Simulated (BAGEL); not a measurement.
# HF/def2-SVPD (density fitting with qzvpp-jkfit) run of CH3AlF2 (SMILES [CH3][Al]([F])[F])

What is the energy change on altering one bond length of CH3AlF2 at HF/def2-SVPD (density fitting with qzvpp-jkfit)? 

Program for the calculation: BAGEL 1.2.2.

**1. Starting point**

CH3AlF2: 7 atoms, total charge 0, spin state singlet. SMILES: `[CH3][Al]([F])[F]`. The shape is that of a PBE0-D4/def2-TZVP optimisation.

Bond lengths: C1–Al2 1.926 Å, Al2–F3 1.644 Å, Al2–F4 1.644 Å, C1–H5 1.091 Å, C1–H6 1.093 Å, C1–H7 1.093 Å. Angles: C1–Al2–F3 121.5°, C1–Al2–F4 122.4°, F3–Al2–F4 116.1°, Al2–C1–H5 111.8°, Al2–C1–H6 110.6°, Al2–C1–H7 110.6°, H5–C1–H6 108.4°, H5–C1–H7 108.4°, H6–C1–H7 106.8°.

**2. A single-point energy at HF/def2-SVPD (density fitting with qzvpp-jkfit)**

input.json reads:

```json
{ "bagel": [

{
  "title": "molecule",
  "basis": "def2-svpd.json",
  "df_basis": "qzvpp-jkfit",
  "angstrom": "true",
  "geometry": [
    { "atom": "C", "xyz": [   -0.253600,    0.825900,   -0.238700 ] },
    { "atom": "Al", "xyz": [    0.293100,   -0.956200,    0.245500 ] },
    { "atom": "F", "xyz": [    1.513200,   -1.219500,    1.315500 ] },
    { "atom": "F", "xyz": [   -0.423400,   -2.297600,   -0.378600 ] },
    { "atom": "H", "xyz": [   -1.075800,    0.816000,   -0.956100 ] },
    { "atom": "H", "xyz": [   -0.573400,    1.384500,    0.645100 ] },
    { "atom": "H", "xyz": [    0.581100,    1.378900,   -0.678200 ] }
  ]
},
{
  "title": "hf"
},
{
  "title": "print",
  "file": "orbitals.molden",
  "orbitals": "true"
}

]}
```

The basis set def2-SVPD is read from a file made from the Basis Set Exchange's data (not shown).

On the command line:

```sh
$ BAGEL_NUM_THREADS=1 BAGEL input.json > input.out
```

What it wrote:

```text
* using 1 threads per process

  ===============================================================
  ===============================================================

  *** Geometry ***

  { "atom" : "C", "xyz" : [     -0.479235,      1.560725,     -0.451078 ] },
  { "atom" : "Al", "xyz" : [      0.553879,     -1.806956,      0.463928 ] },
  { "atom" : "F", "xyz" : [      2.859534,     -2.304521,      2.485935 ] },
  { "atom" : "F", "xyz" : [     -0.800110,     -4.341835,     -0.715450 ] },
  { "atom" : "H", "xyz" : [     -2.032967,      1.542017,     -1.806767 ] },
  { "atom" : "H", "xyz" : [     -1.083569,      2.616326,      1.219062 ] },
  { "atom" : "H", "xyz" : [      1.098120,      2.605743,     -1.281612 ] },

  Number of auxiliary basis functions:      411

  Since a DF basis is specified, we compute 2- and 3-index integrals:
    o Being stored without compression. Storage requirement is 0.043 GB

  Number of basis functions:      114
  Number of electrons      :       40

    * METHOD: MOLECULE                             0.31

  *** RHF ***

  === Nuclear Repulsion ===
   156.1292904402

      * DIIS with orbital gradients will be used.

  === RHF iteration (def2-svpd.json) ===
      0       -479.90180761          0.02348562           0.10
      1       -480.14571188          0.01736508           0.10
      2       -480.32474231          0.00157252           0.10
      3       -480.32638583          0.00061564           0.10
      4       -480.32660863          0.00010652           0.10
      5       -480.32661974          0.00002046           0.10
      6       -480.32662024          0.00000424           0.10
      7       -480.32662027          0.00000131           0.10
      8       -480.32662027          0.00000029           0.10
      9       -480.32662027          0.00000009           0.10
     10       -480.32662027          0.00000003           0.10
     11       -480.32662027          0.00000001           0.10
    * SCF iteration converged.

    * Permanent dipole moment:
           (    0.266908,    -0.853127,     0.236425) a.u.

    * METHOD: HF                                   1.43

    * METHOD: PRINT                                0.06

  ===============================================================
```

It took 2 s on 1 thread of Arm Neoverse N1, shared host; peak memory 0.13 GiB.

**3. The distorted shape, same level**

input.json reads:

```json
{ "bagel" : [

{
  "title" : "molecule",
  "basis" : "def2-svpd.json",
  "df_basis" : "qzvpp-jkfit",
  "angstrom" : true,
  "geometry" : [
    { "atom" : "C", "xyz" : [       0.002233,       0.379033,      -0.945720 ] },
    { "atom" : "Al", "xyz" : [       0.548933,      -1.403067,      -0.461520 ] },
    { "atom" : "F", "xyz" : [       1.769033,      -1.666367,       0.608480 ] },
    { "atom" : "F", "xyz" : [      -0.167567,      -2.744467,      -1.085620 ] },
    { "atom" : "H", "xyz" : [      -0.819967,       0.369133,      -1.663120 ] },
    { "atom" : "H", "xyz" : [      -0.573400,       1.384500,       0.645100 ] },
    { "atom" : "H", "xyz" : [       0.836933,       0.932033,      -1.385220 ] }
  ]
},

{
  "title" : "hf"
},

{
  "title" : "print",
  "file" : "orbitals.molden",
  "orbitals" : true
}

]}
```

The basis set def2-SVPD is read from a file made from the Basis Set Exchange's data (not shown).

On the command line:

```sh
$ BAGEL_NUM_THREADS=1 BAGEL input.json > input.out
```

What it wrote:

```text
* using 1 threads per process

  ===============================================================
  ===============================================================

  *** Geometry ***

  { "atom" : "C", "xyz" : [      0.004220,      0.716269,     -1.787152 ] },
  { "atom" : "Al", "xyz" : [      1.037333,     -2.651412,     -0.872146 ] },
  { "atom" : "F", "xyz" : [      3.342988,     -3.148977,      1.149861 ] },
  { "atom" : "F", "xyz" : [     -0.316656,     -5.186291,     -2.051524 ] },
  { "atom" : "H", "xyz" : [     -1.549513,      0.697560,     -3.142841 ] },
  { "atom" : "H", "xyz" : [     -1.083569,      2.616326,      1.219062 ] },
  { "atom" : "H", "xyz" : [      1.581574,      1.761287,     -2.617686 ] },

  Number of auxiliary basis functions:      411

  Since a DF basis is specified, we compute 2- and 3-index integrals:
    o Being stored without compression. Storage requirement is 0.043 GB

  Number of basis functions:      114
  Number of electrons      :       40

    * METHOD: MOLECULE                             0.31

  *** RHF ***

  === Nuclear Repulsion ===
   153.7378300428

      * DIIS with orbital gradients will be used.

  === RHF iteration (def2-svpd.json) ===
      0       -479.73039505          0.02358528           0.10
      1       -479.99132864          0.01793373           0.10
      2       -480.18247908          0.00190374           0.10
      3       -480.18598808          0.00067920           0.10
      4       -480.18640176          0.00022249           0.10
      5       -480.18646783          0.00004687           0.10
      6       -480.18647150          0.00000928           0.10
      7       -480.18647160          0.00000226           0.10
      8       -480.18647160          0.00000087           0.10
      9       -480.18647160          0.00000028           0.10
     10       -480.18647160          0.00000008           0.10
     11       -480.18647160          0.00000004           0.10
     12       -480.18647160          0.00000001           0.10
     13       -480.18647160          0.00000000           0.10
    * SCF iteration converged.

    * Permanent dipole moment:
           (    0.137962,    -0.626646,     0.593257) a.u.

    * METHOD: HF                                   1.64

    * METHOD: PRINT                                0.05

  ===============================================================
```

Run time: 2.2 s. Hardware: 1 thread of Arm Neoverse N1, shared host; peak memory 0.13 GiB.

**4. Outcome**

Level: HF/def2-SVPD (density fitting with qzvpp-jkfit).

```
                                                         quantity          value
                                        first shape: total energy  -480.32662 Eh
                                       first shape: dipole moment         2.35 D
                                         first shape: HOMO energy      -12.68 eV
                                         first shape: LUMO energy        1.06 eV
                                       first shape: HOMO–LUMO gap       13.74 eV
                                    distorted shape: total energy  -480.18647 Eh
                                   distorted shape: dipole moment         2.22 D
                                     distorted shape: HOMO energy      -10.88 eV
                                     distorted shape: LUMO energy        0.34 eV
                                   distorted shape: HOMO–LUMO gap       11.22 eV
energy change with the C1–H6 bond stretched from 1.093 to 1.968 Å       3.814 eV
```

In words: With the C1–H6 bond stretched from 1.093 to 1.968 Å the energy rises by 3.81 eV (368 kJ/mol). The first shape isn't relaxed at this level, so the change isn't measured from a minimum.
